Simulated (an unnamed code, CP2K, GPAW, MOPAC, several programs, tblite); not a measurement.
BeSnP₂ (ordering on zincblende) from semi-empirical methods to plane-wave DFT

BeSnP₂ as one 8-atom ordering (Pmn2_1) on the zincblende lattice, relaxed with r2SCAN in the unnamed code, was computed with several methods. The symmetry is Pmn2_1 (No. 31, orthorhombic); conventional cell a = 3.849 Å, b = 7.675 Å, c = 5.409 Å, 19.97 Å³ an atom. Be has 4 P at 2.20–2.23 Å; P has 3 Be at 2.20–2.22 Å and 1 Sn at 2.46 Å; Sn has 4 P at 2.46–2.55 Å; P has 1 Be at 2.23 Å and 3 Sn at 2.52–2.55 Å. No spin polarisation. The prototype was imposed, so other structures may be more stable.

```cif
data_structure
_symmetry_space_group_name_H-M 'P 1'
_symmetry_Int_Tables_number 1
_cell_length_a 3.8489
_cell_length_b 7.6749
_cell_length_c 5.4090
_cell_angle_alpha 90.000
_cell_angle_beta 90.000
_cell_angle_gamma 90.000
_cell_volume 159.78
loop_
_atom_site_label
_atom_site_type_symbol
_atom_site_fract_x
_atom_site_fract_y
_atom_site_fract_z
_atom_site_occupancy
Be1 Be 0.00000 0.60487 0.98874 1
P1 P 0.50000 0.59212 0.78536 1
Be2 Be 0.50000 0.39513 0.48874 1
P2 P 0.00000 0.40788 0.28536 1
Sn1 Sn 0.00000 0.15002 0.01371 1
P3 P 0.50000 0.15111 0.71219 1
Sn2 Sn 0.50000 0.84998 0.51371 1
P4 P 0.00000 0.84889 0.21219 1
```

Gaps and times are for a single point on this cell; volume and bulk modulus come from each method's own relaxation or energy curve at fixed shape, which is too stiff where a cell has free coordinates or axes. Times are rough, from shared hosts (Arm Neoverse V1), and each method has its own mesh and cell size. A double dagger marks a value from a curve with shape and coordinates held. PM6 (MOPAC), PM7 (MOPAC), GFN1-xTB (tblite) treat a cluster of cells at its zone centre, which samples few k points: where these miss a band edge, the gap comes out too large for that reason alone. Gaps from k meshes are read at a limited set of points (mesh, symmetry points, PBE's band edges), so each method's own least gap may be somewhat smaller. xTB and the PM methods were fitted mostly to molecules, and can miss a solid's gap by electronvolts. Minimal bases can be far off for gaps. GLLB-SC's gap includes the derivative discontinuity. d marks a direct gap, i an indirect one (no mark: not told apart), a dash a value that wasn't computed or didn't pass its checks.

| method | kind | gap (eV) | own volume (Å³/atom) | bulk modulus (GPa) | atoms computed | processor time |
| --- | --- | --- | --- | --- | --- | --- |
| light PBE (260 eV, its own mesh) | light plane-wave | 0.62 d | – | – | 8 | 5.1 s |
| GFN1-xTB (tblite) | tight binding | 0.83 | 19.37‡ | 84‡ | 96 | |
| PBE/SZV (CP2K) | small basis | 1.08 i | – | – | 8 | |
| PM6 (MOPAC) | semi-empirical | 5.27 | – | – | 96 | |
| PM7 (MOPAC) | semi-empirical | 4.52 | 19.18‡ | 134‡ | 96 | |
| PBE/DZVP (CP2K) | small basis | 0.65 d | – | – | 8 | |
| PBE | semilocal | 0.61 d | 20.21 | 76‡ | 8 | 37 s |
| r2SCAN | semilocal | 0.82 d | 19.97 | 82‡ | 8 | 64 s |
| GLLB-SC (GPAW) | model potential | 1.22 | – | – | 8 | |

Against r2SCAN (0.82 eV) the nearest gap at the points sampled is that of GFN1-xTB (tblite) (+0.01 eV) and the farthest that of PM6 (MOPAC) (+4.45 eV). r2SCAN is only a yardstick of convenience: semilocal gaps usually lie below measured ones, which GLLB-SC and hybrids aim to mend.

Volumes against r2SCAN's: PBE +1.2 %.

Runs without a result: GFN2-xTB (tblite) (single point).

The runs are scalar-relativistic, without spin-orbit coupling.
